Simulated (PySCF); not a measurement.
# C2H8B2O2: electronic excitations at several levels of theory, part 2 of 2

PySCF 2.14.0. Atoms count from 0.

### Step 9. Excited states and response: CAM-B3LYP/def2-SVPD

Job settings and geometry (Å):

```
{"job": {"kind": "uv", "xc": "CAM-B3LYP", "basis": "def2-SVPD", "ip": true}, "charge": 0, "multiplicity": 1}
C     -2.284210    -0.277580     0.662967
B     -1.194777     0.842475     0.790345
O      0.019969     0.718827     0.236795
B      1.211485     0.402570    -0.295526
O      2.099910    -0.276907     0.460424
C      3.377026    -0.618382    -0.004782
H     -1.985091    -1.123950     0.027824
H     -2.519507    -0.660483     1.671905
H     -3.228893     0.146618     0.283430
H     -1.417830     1.869426     1.402908
H      1.470474     0.738585    -1.431136
H      3.544674    -0.279342    -1.040824
H      3.504330    -1.711615     0.033635
H      4.141651    -0.161732     0.643220
```

Level: TDDFT CAM-B3LYP/def2-SVPD, vertical, gas phase, core orbitals frozen in the response.

Log:

```text
coarse grid: 11480 points
cycle   1  E = -280.7921491487  dE =  6.677e-01  |g| = 8.083e-01  |ddm| = 5.505e+00
cycle   2  E = -280.7221532443  dE =  7.000e-02  |g| = 1.053e+00  |ddm| = 1.828e+00
cycle   3  E = -280.9200498653  dE = -1.979e-01  |g| = 5.795e-02  |ddm| = 9.227e-01
cycle   4  E = -280.9206530611  dE = -6.032e-04  |g| = 3.348e-02  |ddm| = 1.266e-01
cycle   5  E = -280.9209197857  dE = -2.667e-04  |g| = 6.605e-03  |ddm| = 4.702e-02
cycle   6  E = -280.9209264572  dE = -6.671e-06  |g| = 3.441e-03  |ddm| = 9.249e-03
cycle   7  E = -280.9209287180  dE = -2.261e-06  |g| = 3.708e-04  |ddm| = 3.923e-03
final grid: 110224 points
cycle   8  E = -280.9843258717  dE = -3.452e-05  |g| = 3.151e-03  |ddm| = 7.247e-02
cycle   9  E = -280.9843265106  dE = -6.389e-07  |g| = 2.815e-03  |ddm| = 1.079e-02
cycle  10  E = -280.9843283229  dE = -1.812e-06  |g| = 2.902e-04  |ddm| = 3.466e-03
cycle  11  E = -280.9843283313  dE = -8.475e-09  |g| = 2.174e-04  |ddm| = 5.387e-04
cycle  12  E = -280.9843283403  dE = -8.998e-09  |g| = 1.967e-05  |ddm| = 2.380e-04
cycle  13  E = -280.9843283404  dE = -8.436e-11  |g| = 9.595e-06  |ddm| = 5.280e-05
converged SCF energy = -280.9843283404

Static polarisability (au): isotropic 63.773, principal 53.952 55.345 82.021

Singlet excitations
state   eV       nm        f      main configurations
  1   6.3249    196.0   0.00206   H->L 0.49, H->L+1 0.39
  2   7.7805    159.4   0.12807   H->L+1 0.36, H->L 0.30, H->L+2 0.26
  3   7.9123    156.7   0.18633   H->L+2 0.47, H->L+3 0.16, H->L+1 0.12
  4   7.9596    155.8   0.03641   H-1->L+2 0.62, H-1->L+3 0.21
  5   8.3372    148.7   0.00539   H->L+3 0.56, H-2->L 0.13, H-2->L+1 0.09
  6   8.6235    143.8   0.10710   H-1->L 0.74
  7   8.7701    141.4   0.00659   H-2->L 0.28, H-2->L+1 0.26, H-4->L 0.09
  8   8.8655    139.9   0.03112   H-1->L+1 0.48, H->L+4 0.10
  9   8.9377    138.7   0.17287   H->L+4 0.26, H->L+5 0.23, H-2->L+3 0.16
 10   8.9996    137.8   0.02736   H-2->L+2 0.47, H->L+4 0.22, H->L+5 0.09

Triplet excitations (Tamm-Dancoff, eV): 5.8538 6.9628 7.3930 7.6696
Vertical ionisation energy (delta-SCF) = 10.2874 eV
```

Run time: 2.3 min. Hardware: 1 thread of Arm Neoverse V1, shared host; peak memory 0.96 GiB.

Key values: HOMO -9.45 eV, LUMO 1.01 eV; lowest singlet 6.32 eV.

### Step 10. Excited states and response: wB97X-D/def2-SVPD

Same as in step 9 but for these lines:

```diff
@@ -1,2 +1,2 @@
-{"job": {"kind": "uv", "xc": "CAM-B3LYP", "basis": "def2-SVPD", "ip": true}, "charge": 0, "multiplicity": 1}
+{"job": {"kind": "uv", "xc": "wB97X-D", "basis": "def2-SVPD", "ip": true}, "charge": 0, "multiplicity": 1}
 C     -2.284210    -0.277580     0.662967
```

Level: TDDFT wB97X-D/def2-SVPD, vertical, gas phase, core orbitals frozen in the response.

Log:

```text
coarse grid: 11480 points
cycle   1  E = -280.8444674213  dE =  6.977e-01  |g| = 8.008e-01  |ddm| = 5.047e+00
cycle   2  E = -280.8170405268  dE =  2.743e-02  |g| = 9.392e-01  |ddm| = 1.714e+00
cycle   3  E = -280.9722476971  dE = -1.552e-01  |g| = 4.894e-02  |ddm| = 8.069e-01
cycle   4  E = -280.9728322402  dE = -5.845e-04  |g| = 2.625e-02  |ddm| = 1.284e-01
cycle   5  E = -280.9730044104  dE = -1.722e-04  |g| = 5.603e-03  |ddm| = 4.353e-02
cycle   6  E = -280.9730103843  dE = -5.974e-06  |g| = 2.900e-03  |ddm| = 1.017e-02
final grid: 110224 points
cycle   7  E = -281.0237501900  dE = -9.498e-05  |g| = 4.906e-03  |ddm| = 1.225e-01
cycle   8  E = -281.0237512644  dE = -1.074e-06  |g| = 5.153e-03  |ddm| = 2.076e-02
cycle   9  E = -281.0237559759  dE = -4.712e-06  |g| = 6.492e-04  |ddm| = 4.639e-03
cycle  10  E = -281.0237560830  dE = -1.071e-07  |g| = 2.897e-04  |ddm| = 2.209e-03
cycle  11  E = -281.0237561037  dE = -2.064e-08  |g| = 5.683e-05  |ddm| = 6.276e-04
cycle  12  E = -281.0237561049  dE = -1.268e-09  |g| = 3.136e-05  |ddm| = 1.352e-04
cycle  13  E = -281.0237561052  dE = -3.222e-10  |g| = 8.694e-06  |ddm| = 5.768e-05
converged SCF energy = -281.0237561052

Static polarisability (au): isotropic 63.532, principal 53.854 55.255 81.488

Singlet excitations
state   eV       nm        f      main configurations
  1   6.4278    192.9   0.00209   H->L 0.58, H->L+1 0.30
  2   7.9632    155.7   0.20199   H->L+1 0.36, H->L+2 0.35, H->L 0.18
  3   8.0509    154.0   0.01537   H-1->L+2 0.61, H-1->L+3 0.24
  4   8.1208    152.7   0.15751   H->L+2 0.40, H->L+1 0.20, H->L+3 0.17
  5   8.5880    144.4   0.00887   H->L+3 0.50, H-2->L 0.15, H-2->L+1 0.11
  6   8.7148    142.3   0.13839   H-1->L 0.72, H-3->L 0.10
  7   8.9146    139.1   0.01428   H-2->L 0.30, H-2->L+1 0.23, H-4->L 0.14
  8   9.0511    137.0   0.04953   H-1->L+1 0.56, H-1->L+3 0.09
  9   9.1248    135.9   0.08334   H-2->L+2 0.42, H->L+5 0.25, H-2->L+3 0.14
 10   9.2125    134.6   0.00120   H-3->L+2 0.57, H-3->L+3 0.23

Triplet excitations (Tamm-Dancoff, eV): 6.0114 7.1600 7.5790 7.7942
Vertical ionisation energy (delta-SCF) = 10.2266 eV
```

Run time: 2.1 min. Hardware: 1 thread of Arm Neoverse V1, shared host; peak memory 0.87 GiB.

This run: HOMO -9.93 eV, LUMO 1.85 eV; lowest singlet 6.43 eV.

### Step 11. Ultraviolet spectrum: LC-wPBE/def2-SVPD

Same as in step 10 but for these lines:

```diff
@@ -1,2 +1,2 @@
-{"job": {"kind": "uv", "xc": "wB97X-D", "basis": "def2-SVPD", "ip": true}, "charge": 0, "multiplicity": 1}
+{"job": {"kind": "uv", "xc": "LC-wPBE", "basis": "def2-SVPD", "ip": true}, "charge": 0, "multiplicity": 1}
 C     -2.284210    -0.277580     0.662967
```

Method: TDDFT LC-wPBE/def2-SVPD, vertical, gas phase, core orbitals frozen in the response.

Log:

```text
coarse grid: 11480 points
cycle   1  E = -280.7473069811  dE =  7.877e-01  |g| = 7.855e-01  |ddm| = 4.941e+00
cycle   2  E = -280.7550527009  dE = -7.746e-03  |g| = 8.331e-01  |ddm| = 1.758e+00
cycle   3  E = -280.8742484176  dE = -1.192e-01  |g| = 4.938e-02  |ddm| = 7.537e-01
cycle   4  E = -280.8750671339  dE = -8.187e-04  |g| = 2.167e-02  |ddm| = 1.375e-01
cycle   5  E = -280.8751945931  dE = -1.275e-04  |g| = 5.719e-03  |ddm| = 4.415e-02
cycle   6  E = -280.8752018596  dE = -7.266e-06  |g| = 2.631e-03  |ddm| = 1.300e-02
final grid: 110224 points
cycle   7  E = -280.9357599054  dE = -3.096e-05  |g| = 4.671e-03  |ddm| = 5.827e-02
cycle   8  E = -280.9357606989  dE = -7.935e-07  |g| = 4.625e-03  |ddm| = 1.256e-02
cycle   9  E = -280.9357644288  dE = -3.730e-06  |g| = 4.753e-04  |ddm| = 4.299e-03
cycle  10  E = -280.9357644339  dE = -5.078e-09  |g| = 1.860e-04  |ddm| = 7.773e-04
cycle  11  E = -280.9357644427  dE = -8.886e-09  |g| = 5.344e-05  |ddm| = 4.192e-04
cycle  12  E = -280.9357644435  dE = -7.514e-10  |g| = 2.215e-05  |ddm| = 1.016e-04
converged SCF energy = -280.9357644435

Static polarisability (au): isotropic 62.070, principal 52.675 54.004 79.532

Singlet excitations
state   eV       nm        f      main configurations
  1   6.4561    192.0   0.00208   H->L+1 0.56, H->L+2 0.20
  2   8.1849    151.5   0.02120   H-1->L+3 0.68, H-1->L+5 0.08
  3   8.3392    148.7   0.28417   H->L 0.34, H->L+3 0.28, H->L+1 0.10
  4   8.4961    145.9   0.11303   H->L 0.42, H->L+3 0.33
  5   8.9674    138.3   0.01099   H->L+2 0.28, H-2->L 0.26, H->L+3 0.12
  6   9.1467    135.6   0.14764   H-1->L+1 0.31, H-1->L 0.26, H-3->L+1 0.13
  7   9.3157    133.1   0.02299   H-4->L+1 0.24, H-2->L+1 0.18, H-1->L 0.10
  8   9.4264    131.5   0.06462   H-1->L 0.24, H-1->L+2 0.23
  9   9.4891    130.7   0.01664   H-3->L+3 0.58
 10   9.5845    129.4   0.14043   H->L+5 0.34, H-2->L+3 0.27, H->L+3 0.09

Triplet excitations (Tamm-Dancoff, eV): 5.8715 7.3115 7.4672 7.9012
Vertical ionisation energy (delta-SCF) = 10.5535 eV
```

Wall time 2.5 min (1 thread of Arm Neoverse V1, shared host); peak memory 0.88 GiB.

In short: HOMO -10.77 eV, LUMO 1.90 eV; lowest singlet 6.46 eV.

### Step 12. Ultraviolet spectrum: PBE0/6-31G*

Same as in step 11 but for these lines:

```diff
@@ -1,2 +1,2 @@
-{"job": {"kind": "uv", "xc": "LC-wPBE", "basis": "def2-SVPD", "ip": true}, "charge": 0, "multiplicity": 1}
+{"job": {"kind": "uv", "xc": "PBE0", "basis": "6-31G*"}, "charge": 0, "multiplicity": 1}
 C     -2.284210    -0.277580     0.662967
```

Method: TDDFT PBE0/6-31G*, vertical, gas phase, core orbitals frozen in the response.

Log:

```text
coarse grid: 11480 points
cycle   1  E = -280.8836618769  dE =  5.808e-01  |g| = 7.869e-01  |ddm| = 3.240e+00
cycle   2  E = -280.7420466489  dE =  1.416e-01  |g| = 1.170e+00  |ddm| = 1.477e+00
cycle   3  E = -281.0057280682  dE = -2.637e-01  |g| = 9.474e-02  |ddm| = 9.391e-01
cycle   4  E = -281.0074096791  dE = -1.682e-03  |g| = 3.952e-02  |ddm| = 9.425e-02
cycle   5  E = -281.0077439139  dE = -3.342e-04  |g| = 1.239e-02  |ddm| = 3.455e-02
cycle   6  E = -281.0077718525  dE = -2.794e-05  |g| = 3.217e-03  |ddm| = 1.024e-02
cycle   7  E = -281.0077739358  dE = -2.083e-06  |g| = 3.257e-04  |ddm| = 2.426e-03
final grid: 110224 points
cycle   8  E = -280.9610453013  dE = -1.637e-05  |g| = 9.709e-03  |ddm| = 1.798e-02
cycle   9  E = -280.9610304695  dE =  1.483e-05  |g| = 1.327e-02  |ddm| = 1.528e-02
cycle  10  E = -280.9610655512  dE = -3.508e-05  |g| = 1.162e-03  |ddm| = 8.968e-03
cycle  11  E = -280.9610658658  dE = -3.146e-07  |g| = 1.426e-04  |ddm| = 1.090e-03
cycle  12  E = -280.9610658697  dE = -3.917e-09  |g| = 5.491e-05  |ddm| = 1.462e-04
cycle  13  E = -280.9610658702  dE = -4.601e-10  |g| = 2.970e-05  |ddm| = 5.428e-05
converged SCF energy = -280.9610658702

Static polarisability (au): isotropic 53.738, principal 42.936 44.204 74.076

Singlet excitations
state   eV       nm        f      main configurations
  1   6.3571    195.0   0.00075   H->L 0.96
  2   8.1089    152.9   0.24857   H->L+1 0.88, H-1->L 0.09
  3   8.1668    151.8   0.06242   H-1->L+1 0.70, H-1->L 0.27
  4   8.2219    150.8   0.08931   H-2->L 0.45, H-1->L 0.30, H-1->L+1 0.14
  5   8.2779    149.8   0.11757   H-2->L 0.47, H-1->L 0.32, H-1->L+1 0.15
  6   9.1492    135.5   0.21191   H-3->L 0.66, H-2->L+1 0.26
  7   9.2692    133.8   0.00666   H-4->L 0.62, H-3->L+1 0.24
  8   9.3302    132.9   0.00975   H-3->L+1 0.67, H-4->L 0.15, H-2->L+1 0.15
  9   9.3674    132.4   0.09316   H-2->L+1 0.50, H-3->L 0.28, H-4->L 0.15
 10   9.9728    124.3   0.03411   H->L+2 0.54, H-6->L 0.15, H-5->L 0.09

Triplet excitations (Tamm-Dancoff, eV): 5.8735 6.9862 7.3826 7.6558
```

Wall time 12 s (1 thread of Arm Neoverse V1, shared host); peak memory 0.54 GiB.

Key values: HOMO -7.77 eV, LUMO 0.47 eV; lowest singlet 6.36 eV.

### Step 13. Run by run: electronic excitations

Excitations and ground-state properties, with basis size and wall time:

```
                run  lowest singlet (eV)  brightest (eV)      f  gap (eV)  α (Å³)  μ (D)  functions     time
       HF/def2-SVPD                 7.35            9.64  0.307     13.59    8.51   1.45        190     25 s
      LDA/def2-SVPD                 5.55            6.48  0.257      5.41   10.35   1.42        190  2.3 min
      PBE/def2-SVPD                 5.67            6.59  0.236      5.56   10.17   1.40        190  2.3 min
    B3LYP/def2-SVPD                 6.16            7.29  0.213      7.57    9.66   1.43        190  1.8 min
     PBE0/def2-SVPD                 6.22            7.49  0.263      8.02    9.55   1.41        190    100 s
BHandHLYP/def2-SVPD                 6.65            8.31  0.185     10.32    9.10   1.44        190  1.8 min
CAM-B3LYP/def2-SVPD                 6.32            7.91  0.186     10.46    9.45   1.46        190  2.3 min
  wB97X-D/def2-SVPD                 6.43            7.96  0.202     11.78    9.41   1.43        190  2.1 min
  LC-wPBE/def2-SVPD                 6.46            8.34  0.284     12.67    9.20   1.47        190  2.5 min
        PBE0/6-31G*                 6.36            8.11  0.249      8.23    7.96   1.48        100     12 s
```

### Step 14. What came out

What follows sums up all 2 parts.

| quantity | value |
| --- | --- |
| point group | C1 |
| rotational constants (main isotopes) | 12.95, 1.39, 1.34 GHz |
| lowest singlet (HF/def2-SVPD) | 7.35 eV (169 nm), f = 0.003 |
| brightest single state of those computed | state 4, 9.64 eV, f = 0.307 |
| lowest triplet | 6.61 eV |
| vertical ionisation energy (ΔSCF) | 10.16 eV |
| range of the lowest singlet | 5.55 to 7.35 eV |

Single values in the summary come from the first sound run of each kind (HF/def2-SVPD), which need not be the best level. The start of the PBE0/def2-SVP relaxation was shaken at random by about 0.01 Å, so part of the energy gained, and of the first lengths quoted, undoes that. Relaxing lowered the energy by 0.172 eV in 7 steps; the close pair that moved most is B1–O2, from 1.294 to 1.341 Å. The lowest singlet, at 7.35 eV, is HOMO→LUMO+4 0.21, HOMO→LUMO+2 0.17 and is weak; of the 10 states computed, the strongest absorption comes from state 4 at 9.64 eV. The lowest triplet lies 0.75 eV below the lowest singlet (triplets in Tamm-Dancoff, singlets in full TDDFT). At HF/def2-SVPD, the highest states lie near or above the ionisation energy, where they hang on the basis. The orbital energy would give 11.59 eV for ionisation, ΔSCF gives 10.16 eV. The lowest singlet runs from 5.55 eV (LDA/def2-SVPD) to 7.35 eV (HF/def2-SVPD), while the orbital gap spans 5.41 to 13.59 eV. The lowest state need not be the same one in every run. The runs solved for a few states only, so the brightest column depends on that window.
